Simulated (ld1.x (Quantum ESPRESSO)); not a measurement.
**A TM potential for iron, from input to tests**

Aim: build the potential from the settings below, then test how well it stands in for the atom: other configurations, scattering, ghost states and the plane-wave cutoff that it needs.

Program: ld1.x (Quantum ESPRESSO) 7.5. Reference atom: PBEsol, scalar-relativistic, spherical and spin-unpolarised. All values are calculated.

### Step 1. The atom and the settings

Typed settings, in words:

- element: iron (Fe, Z = 26)
- type: norm-conserving Troullier–Martins (Kleinman–Bylander form)
- frozen core: [Ne] 3s2
- valence charge: 14
- reference configuration: 3p6 3d6 4s1.75 4p0.25
- partial waves: 4s (bound): rc 1.85 bohr; 3p (bound): rc 1.10 bohr; 3d (bound): rc 1.70 bohr
- occupied shells without a wave: 4p
- local potential: the d channel
- core correction: a·sin(br)/r model core inside 1.10 bohr

An earlier all-electron run gives the scale for the radii.

All-electron outer shells of the reference configuration (PBEsol, scalar-relativistic, ld1.x):

```
shell  level (eV)  outermost node (bohr)  outermost maximum (bohr)
   2p     -698.43                      –                      0.18
   3s      -94.23                   0.33                      0.70
   3p      -60.39                   0.30                      0.72
   3d       -7.98                      –                      0.71
   4s       -5.60                   1.00                      2.41
   4p       -1.53                   1.10                      3.25
```

### Step 2. Generating the potential

Fe.in

```
 &input
   title='Fe', zed=26., rel=1, dft='PBESOL', iswitch=3,
   config='[Ar] 3d6 4s1.75 4p0.25',
   nld=3, rlderiv=2.00, eminld=-6.0, emaxld=5.0, deld=0.02
 /
 &inputp
   pseudotype=2, tm=.true., lloc=2,
   nlcc=.true., rcore=1.10,
   file_pseudopw='Fe.UPF', file_wfcaegen='ae.wfc', file_wfcncgen='nc.wfc', file_beta='beta', file_chi='chi'
 /
3
4S  1  0   1.75   0.00  1.85  1.85  0.0
3P  2  1   6.00   0.00  1.10  1.10  0.0
3D  3  2   6.00   0.00  1.70  1.70  0.0
 &test
   configts(1)='3p6 3d6 4s1.75 4p0.25'
 /
```

Command:

```sh
$ ld1.x < Fe.in > Fe.out
```

The output, Fe.out (without the banner and most projector matrices):

```text
     Program LD1 v.7.5
     --------------------------- All-electron run ----------------------------

     Fe
     scalar relativistic calculation

     atomic number is 26.00
     dft =PBESOL   lsd =0 sic =0 latt =0  beta=0.20 tr2=1.0E-14
     Exchange-correlation= PBESOL
                           (   1   4  10   8   0   0   0)
     mesh =1191 r(mesh) = 101.18024 a.u. xmin = -7.00 dx = 0.01250
     1 Ry =  13.60569312 eV, c = 137.03599908

     n l     nl                  e(Ry)          e(Ha)          e(eV)
     1 0     1S 1( 2.00)      -513.9140      -256.9570     -6992.1564
     2 0     2S 1( 2.00)       -60.2160       -30.1080      -819.2800
     2 1     2P 1( 6.00)       -51.3340       -25.6670      -698.4349
     3 0     3S 1( 2.00)        -6.9257        -3.4628       -94.2283
     3 1     3P 1( 6.00)        -4.4384        -2.2192       -60.3876
     3 2     3D 1( 6.00)        -0.5863        -0.2932        -7.9774
     4 0     4S 1( 1.75)        -0.4119        -0.2059        -5.6036
     4 1     4P 1( 0.25)        -0.1125        -0.0562        -1.5300

     final scf error:  2.5E-15 reached in  28 iterations

     Etot =   -2542.452288 Ry,   -1271.226144 Ha,  -34591.825614 eV

     Ekin =    2572.562181 Ry,    1286.281091 Ha,   35001.491577 eV
     Encl =   -6081.437122 Ry,   -3040.718561 Ha,  -82742.167228 eV
     Eh   =    1075.057095 Ry,     537.528547 Ha,   14626.896922 eV
     Exc  =    -108.634442 Ry,     -54.317221 Ha,   -1478.046885 eV

     normalization and overlap integrals

     s(1S/1S) =  1.000000  <r> =   0.0585  <r2> =    0.0046  r(max) =   0.0385
     s(2S/2S) =  1.000000  <r> =   0.2672  <r2> =    0.0843  r(max) =   0.2213
     s(2P/2P) =  1.000000  <r> =   0.2357  <r2> =    0.0683  r(max) =   0.1790
     s(3S/3S) =  1.000000  <r> =   0.8113  <r2> =    0.7604  r(max) =   0.6990
     s(3P/3P) =  1.000000  <r> =   0.8583  <r2> =    0.8698  r(max) =   0.7167
     s(3D/3D) =  1.000000  <r> =   1.1373  <r2> =    1.7489  r(max) =   0.7078
     s(4S/4S) =  1.000000  <r> =   2.9554  <r2> =   10.1628  r(max) =   2.4095
     s(4P/4P) =  1.000000  <r> =   4.3571  <r2> =   22.9611  r(max) =   3.2524

     ------------------------ End of All-electron run ------------------------

     --------------------- Generating NC pseudopotential ---------------------

      Generating local pot.: lloc=2, matching radius rcloc =   1.7000

      Computing core charge for nlcc:

       r > 1.11 : true rho core
       r < 1.11 : rho core = a sin(br)/r    a=   2.31  b=   2.37

      Integrated core pseudo-charge :   1.70

      Wfc   4S  rcut= 1.853  Using Troullier-Martins method

      Wfc   3P  rcut= 1.096  Using Troullier-Martins method

     ------------------- End of pseudopotential generation -------------------

     [... the all-electron block is printed once more ...]


     Computing logarithmic derivative in   2.01008

       Warning: n=2, l=1 expected 0 nodes, found 1
       Setting wfc to zero for this iteration
       (This warning will only be printed once per wavefunction)

     Computing logarithmic derivative in   2.01008
     Computing the partial wave expansion
     R is outside the sphere for l=    0 j= 0.00
     R is outside the sphere for l=    1 j= 0.00
       no projector for channel:   2

     ---------------------- Testing the pseudopotential ----------------------

     Fe
     scalar relativistic calculation

     atomic number is 26.00   valence charge is 14.00
     dft =PBESOL   lsd =0 sic =0 latt =0  beta=0.20 tr2=1.0E-14
     mesh =1191 r(mesh) = 101.18024 xmin = -7.00 dx = 0.01250

     n l     nl             e AE (Ry)        e PS (Ry)    De AE-PS (Ry)
     2 1     3P   1( 6.00)       -4.43841       -4.43845        0.00004
     3 2     3D   1( 6.00)       -0.58633       -0.58633        0.00000
     1 0     4S   1( 1.75)       -0.41186       -0.41186       -0.00000
     3 1     4P   1( 0.25)       -0.11245       -0.09851       -0.01395  !

     eps = 5.9E-15  iter = 22

     Etot =   -2542.452288 Ry,   -1271.226144 Ha,  -34591.825614 eV
     Etotps =  -176.447517 Ry,     -88.223758 Ha,   -2400.690768 eV

     Ekin =     108.402894 Ry,      54.201447 Ha,    1474.896516 eV
     Encl =    -435.320010 Ry,    -217.660005 Ha,   -5922.830470 eV
     Ehrt =     149.285341 Ry,      74.642670 Ha,    2031.130536 eV
     Ecxc =     -23.343795 Ry,     -11.671897 Ha,    -317.608506 eV
     (Ecc =      -1.409448 Ry,      -0.704724 Ha,     -19.176513 eV)
     Epseu=      24.528053 Ry,      12.264026 Ha,     333.721155 eV

     ---------------------- End of pseudopotential test ----------------------
```

Run time: 2.2 s. Hardware: 1 thread, shared host. This counts the later configuration tests of the new file too.

All-electron and pseudo partial waves u(r) = r·R(r), from the program's wave files:

```csv
r (bohr),4s AE,4s PS
0.093,0.0477,0.0162
0.185,0.1665,0.0323
0.278,0.0695,0.0488
0.370,-0.0861,0.0655
0.463,-0.2089,0.0829
0.555,-0.2686,0.1007
0.648,-0.2706,0.1197
0.740,-0.2294,0.1397
0.833,-0.1601,0.1617
0.925,-0.0766,0.1859
1.018,0.0135,0.2134
1.110,0.1021,0.2443
1.203,0.1871,0.2796
1.295,0.2644,0.3188
1.388,0.3346,0.3621
1.480,0.3956,0.4070
1.573,0.4489,0.4522
1.665,0.4935,0.4941
1.758,0.5312,0.5312
1.850,0.5616,0.5616
1.943,0.5859,0.5859
2.035,0.6044,0.6044
2.128,0.6179,0.6179
2.220,0.6268,0.6268
2.313,0.6317,0.6317
2.405,0.6331,0.6331
```

### Step 3. Transferability test

Fe.test.in

```
 &input
   title='Fe', zed=26., rel=1, dft='PBESOL', iswitch=2,
   config='[Ar] 3d6 4s1.75 4p0.25'
 /
 &test
   file_pseudo='Fe.UPF', nconf=8,
   configts(1)='3p6 3d6 4s1.75 4p0.25',
   configts(2)='3p6 3d6 4s2 4p0',
   configts(3)='3p6 3d6 4s1 4p0',
   configts(4)='3p6 3d6 4s0 4p0',
   configts(5)='3p6 3d5 4s0 4p0',
   configts(6)='3p6 3d6 4s1.5 4p0',
   configts(7)='3p6 3d4 4s0 4p0',
   configts(8)='3p6 3d6 4s0 4p1'
 /
```

Command:

```sh
$ ld1.x < Fe.test.in > Fe.test.out
```

Fe.test.out, the pseudopotential blocks, each with the warnings that came before it:

```text
     Warning: n=2, l=1 expected 0 nodes, found 1
     ---------------------- Testing the pseudopotential ----------------------

     Fe
     scalar relativistic calculation

     atomic number is 26.00   valence charge is 14.00
     dft =PBESOL   lsd =0 sic =0 latt =0  beta=0.20 tr2=1.0E-14
     mesh =1191 r(mesh) = 101.18024 xmin = -7.00 dx = 0.01250

     n l     nl             e AE (Ry)        e PS (Ry)    De AE-PS (Ry)
     2 1     3P   1( 6.00)       -4.43841       -4.43845        0.00004
     3 2     3D   1( 6.00)       -0.58633       -0.58633        0.00000
     1 0     4S   1( 1.75)       -0.41186       -0.41186       -0.00000
     3 1     4P   1( 0.25)       -0.11245       -0.09851       -0.01395  !

     eps = 9.9E-15  iter = 19

     Etot =   -2542.452288 Ry,   -1271.226144 Ha,  -34591.825614 eV
     Etotps =  -176.447517 Ry,     -88.223758 Ha,   -2400.690764 eV

     Ekin =     108.402894 Ry,      54.201447 Ha,    1474.896513 eV
     Encl =    -435.320010 Ry,    -217.660005 Ha,   -5922.830465 eV
     Ehrt =     149.285341 Ry,      74.642671 Ha,    2031.130541 eV
     Ecxc =     -23.343795 Ry,     -11.671897 Ha,    -317.608506 eV
     (Ecc =      -1.409448 Ry,      -0.704724 Ha,     -19.176513 eV)
     Epseu=      24.528052 Ry,      12.264026 Ha,     333.721154 eV

     ---------------------- End of pseudopotential test ----------------------

     ---------------------- Testing the pseudopotential ----------------------

     Fe
     [...]
     n l     nl             e AE (Ry)        e PS (Ry)    De AE-PS (Ry)
     2 1     3P   1( 6.00)       -4.40434       -4.40083       -0.00351
     3 2     3D   1( 6.00)       -0.55338       -0.54915       -0.00423
     1 0     4S   1( 2.00)       -0.39031       -0.38708       -0.00324
     3 1     4P   1( 0.00)       -0.09549       -0.08087       -0.01462  !

     eps = 5.2E-15  iter = 28

     Etot =   -2542.526533 Ry,   -1271.263267 Ha,  -34592.835770 eV
     Etotps =  -176.524969 Ry,     -88.262484 Ha,   -2401.744554 eV
     dEtot_ae =      -0.074245 Ry
     dEtot_ps =      -0.077452 Ry,   Delta E=       0.003207 Ry

     [...]
     ---------------------- End of pseudopotential test ----------------------

     ---------------------- Testing the pseudopotential ----------------------

     Fe
     [...]
     n l     nl             e AE (Ry)        e PS (Ry)    De AE-PS (Ry)
     2 1     3P   1( 6.00)       -5.03237       -5.02536       -0.00701  !
     3 2     3D   1( 6.00)       -1.17477       -1.17034       -0.00443
     1 0     4S   1( 1.00)       -0.90596       -0.90745        0.00149
     3 1     4P   1( 0.00)       -0.53612       -0.51354       -0.02258  !

     eps = 1.7E-15  iter = 31

     Etot =   -2541.883795 Ry,   -1270.941898 Ha,  -34584.090871 eV
     Etotps =  -175.883240 Ry,     -87.941620 Ha,   -2393.013390 eV
     dEtot_ae =       0.568493 Ry
     dEtot_ps =       0.564277 Ry,   Delta E=       0.004217 Ry

     [...]
     ---------------------- End of pseudopotential test ----------------------

     ---------------------- Testing the pseudopotential ----------------------

     Fe
     [...]
     n l     nl             e AE (Ry)        e PS (Ry)    De AE-PS (Ry)
     2 1     3P   1( 6.00)       -5.75858       -5.74693       -0.01165  !
     3 2     3D   1( 6.00)       -1.88776       -1.88358       -0.00418
     1 0     4S   1( 0.00)       -1.46946       -1.47853        0.00906  !
     3 1     4P   1( 0.00)       -1.03466       -1.00773       -0.02693  !

     eps = 9.7E-16  iter = 24

     Etot =   -2540.699320 Ry,   -1270.349660 Ha,  -34567.975261 eV
     Etotps =  -174.693726 Ry,     -87.346863 Ha,   -2376.829232 eV
     dEtot_ae =       1.752969 Ry
     dEtot_ps =       1.753790 Ry,   Delta E=      -0.000822 Ry

     [...]
     ---------------------- End of pseudopotential test ----------------------

     ---------------------- Testing the pseudopotential ----------------------

     Fe
     [...]
     n l     nl             e AE (Ry)        e PS (Ry)    De AE-PS (Ry)
     2 1     3P   1( 6.00)       -7.11442       -7.12189        0.00748  !
     3 2     3D   1( 5.00)       -3.17346       -3.17129       -0.00217
     1 0     4S   1( 0.00)       -2.27969       -2.29495        0.01526  !
     3 1     4P   1( 0.00)       -1.75335       -1.70442       -0.04893  !

     eps = 3.0E-15  iter = 19

     Etot =   -2538.186606 Ry,   -1269.093303 Ha,  -34533.788044 eV
     Etotps =  -172.183125 Ry,     -86.091562 Ha,   -2342.670755 eV
     dEtot_ae =       4.265683 Ry
     dEtot_ps =       4.264392 Ry,   Delta E=       0.001291 Ry

     [...]
     ---------------------- End of pseudopotential test ----------------------

     ---------------------- Testing the pseudopotential ----------------------

     Fe
     [...]
     n l     nl             e AE (Ry)        e PS (Ry)    De AE-PS (Ry)
     2 1     3P   1( 6.00)       -4.70440       -4.69942       -0.00498
     3 2     3D   1( 6.00)       -0.85084       -0.84659       -0.00425
     1 0     4S   1( 1.50)       -0.64014       -0.63896       -0.00117
     3 1     4P   1( 0.00)       -0.30531       -0.28624       -0.01907  !

     eps = 3.6E-15  iter = 33

     Etot =   -2542.269730 Ry,   -1271.134865 Ha,  -34589.341787 eV
     Etotps =  -176.269262 Ry,     -88.134631 Ha,   -2398.265492 eV
     dEtot_ae =       0.182558 Ry
     dEtot_ps =       0.178254 Ry,   Delta E=       0.004304 Ry

     [...]
     ---------------------- End of pseudopotential test ----------------------

     Warning: n=1, l=0 expected 0 nodes, found 1
     ---------------------- Testing the pseudopotential ----------------------

     Fe
     [...]
     n l     nl             e AE (Ry)        e PS (Ry)    De AE-PS (Ry)
     2 1     3P   1( 6.00)       -8.65631       -8.67291        0.01660  !
     3 2     3D   1( 4.00)       -4.65504       -4.63299       -0.02205  !
     1 0     4S   1( 0.00)       -3.19327       -3.59407        0.40080  !
     3 1     4P   1( 0.00)       -2.58439       -2.50995       -0.07444  !

     eps = 1.4E-16  iter = 12

     Etot =   -2534.287505 Ry,   -1267.143752 Ha,  -34480.738072 eV
     Etotps =  -168.293350 Ry,     -84.146675 Ha,   -2289.747681 eV
     dEtot_ae =       8.164784 Ry
     dEtot_ps =       8.154166 Ry,   Delta E=       0.010618 Ry

     [...]
     ---------------------- End of pseudopotential test ----------------------

     ---------------------- Testing the pseudopotential ----------------------

     Fe
     [...]
     n l     nl             e AE (Ry)        e PS (Ry)    De AE-PS (Ry)
     2 1     3P   1( 6.00)       -5.14151       -5.14980        0.00829  !
     3 2     3D   1( 6.00)       -1.27821       -1.29197        0.01375  !
     1 0     4S   1( 0.00)       -0.96948       -0.98242        0.01294  !
     3 1     4P   1( 1.00)       -0.59325       -0.57653       -0.01672  !

     eps = 7.9E-15  iter = 26

     Etot =   -2541.510683 Ry,   -1270.755342 Ha,  -34579.014423 eV
     Etotps =  -175.483235 Ry,     -87.741618 Ha,   -2387.571049 eV
     dEtot_ae =       0.941605 Ry
     dEtot_ps =       0.964281 Ry,   Delta E=      -0.022676 Ry

     [...]
     ---------------------- End of pseudopotential test ----------------------
```

The tests as a table, with energies relative to 3p6 3d6 4s1.75 4p0.25. A star marks tests that logged a warning.

```csv
valence configuration,charge,ΔE all-electron (eV),error AE − PS (meV)
3p6 3d6 4s2 4p0,0,-1.010,+44
3p6 3d6 4s1 4p0,+1,7.735,+57
3p6 3d6 4s0 4p0,+2,23.850,-11
3p6 3d5 4s0 4p0,+3,58.038,+18
3p6 3d6 4s1.5 4p0,+0.5,2.484,+59
3p6 3d4 4s0 4p0 *,+4,111.088,+144
3p6 3d6 4s0 4p1,+1,12.811,-309
```

### Step 4. Logarithmic derivatives

Taken from the files of the generation run. The phase is arctan(r·u′/u) with u = r·R, unwrapped, with energies in Ry. A pole is an energy at which the radial function vanishes at the test radius. The pseudo phase is shifted by a multiple of π to meet the all-electron one at the reference energy. Levels narrower than the energy grid can be missing from the poles. The last column is the largest difference on the grid between −1 and +1 Ry.

| channel | radius (bohr) | reference (Ry) | poles AE | poles PS | window around the reference with phases within 0.05 rad (Ry) | largest difference near zero (rad) |
| --- | --- | --- | --- | --- | --- | --- |
| s | 2.01 | -0.41 | 4.65 | 3.09 | below 0.8 | 0.049 |
| p | 2.01 | -4.44 | -4.32 | -4.32 | below -0.4 | 0.219 |
| d | 2.01 | -0.59 | -0.18 | -0.17 | below 1.2 | 0.031 |

Phases (rad) along the scan:

```csv
E (Ry),p AE,p PS,d AE,d PS
-6.00,1.330,1.332,1.370,1.371
-5.48,1.300,1.303,1.360,1.362
-4.96,1.217,1.221,1.349,1.351
-4.44,-1.310,-1.311,1.336,1.339
-3.92,-1.733,-1.730,1.321,1.324
-3.40,-1.791,-1.786,1.301,1.304
-2.88,-1.828,-1.821,1.274,1.279
-2.36,-1.863,-1.853,1.235,1.242
-1.84,-1.904,-1.889,1.169,1.178
-1.32,-1.955,-1.933,1.012,1.026
-0.80,-2.026,-1.991,0.017,0.034
-0.28,-2.133,-2.075,-1.505,-1.498
0.24,-2.313,-2.205,-1.728,-1.710
0.76,-2.650,-2.431,-1.836,-1.806
1.28,-3.238,-2.848,-1.936,-1.883
1.80,-3.838,-3.467,-2.063,-1.968
2.32,-4.188,-3.970,-2.270,-2.080
2.84,-4.375,-4.250,-2.672,-2.255
3.36,-4.486,-4.408,-3.367,-2.560
3.88,-4.559,-4.506,-3.961,-3.083
4.40,-4.612,-4.573,-4.263,-3.675
4.92,-4.652,-4.623,-4.422,-4.063
```

### Step 5. Plane-wave convergence, by spherical Bessel functions

This step uses the generator's waves and projectors in a separate script. Basis: spherical Bessel functions vanishing at 20 bohr, q² up to the cutoff; potential fixed at the reference.

All-electron valence levels (Ry): 4s -0.4119, 3p -4.4384, 4p -0.1124, 3d -0.5863. The lowest levels of each channel (Ry) by cutoff; the last column sums, over occupied levels, occupation times the distance from the level at 400 Ry. A positive value at high cutoff is not a bound level.

```csv
cutoff (Ry),s #1,s #2,p #1,p #2,d #1,f #1,Σ f·Δε (mRy)
8,-0.5436,-0.2965,-1.4390,-0.0250,0.0458,0.0993,22009.3
21,-7.7351,-0.4109,-3.6205,-0.0767,0.0444,0.0993,8698.9
40,-10.3925,-0.4116,-4.3602,-0.0935,-0.2028,0.0993,2772.0
70,-10.7369,-0.4118,-4.4374,-0.0984,-0.5737,0.0993,82.0
90,-10.7382,-0.4118,-4.4376,-0.0985,-0.5857,0.0993,8.8
110,-10.7401,-0.4118,-4.4381,-0.0985,-0.5860,0.0993,3.5
160,-10.7412,-0.4118,-4.4384,-0.0985,-0.5863,0.0993,0.4
200,-10.7413,-0.4118,-4.4384,-0.0985,-0.5863,0.0993,0.0
400,-10.7413,-0.4118,-4.4384,-0.0985,-0.5863,0.0993,0.0
```

The sum stays within 10 mRy from 90 Ry and within 1 mRy from 160 Ry. The sum leaves out empty levels, which can need more. Ghost test: ghost state, bound below the all-electron valence or empty levels of the same l: s at -146.1 eV.

### Step 6. What came out

| quantity | value |
| --- | --- |
| cutoffs for 10 and 1 mRy, occupied levels | 90 Ry and 160 Ry |
| bound ghosts | s at -146.14 eV |
| largest miss of a reference level | 190 meV (4p) |
| largest test error (AE − PS) | -309 meV, for 3p6 3d6 4s0 4p1 |
| largest phase difference near zero energy, channels read | 0.219 rad |

**Reading.** A bound ghost (s) makes it unfit for use: electrons can fall into a state that the atom doesn't have. Already in the reference configuration the 4p level is off by 190 meV; it has no partial wave or projector of its own. The worst unpolarised test, 3p6 3d6 4s0 4p1, is off by 309 meV on 12.8 eV; by total energies transferability rates as poor. It counts as hard, with 90 Ry needed at the looser tolerance. Near zero energy the largest phase difference among the channels read is 0.22 rad, in the p channel. All of this concerns the isolated atom, not yet a solid.
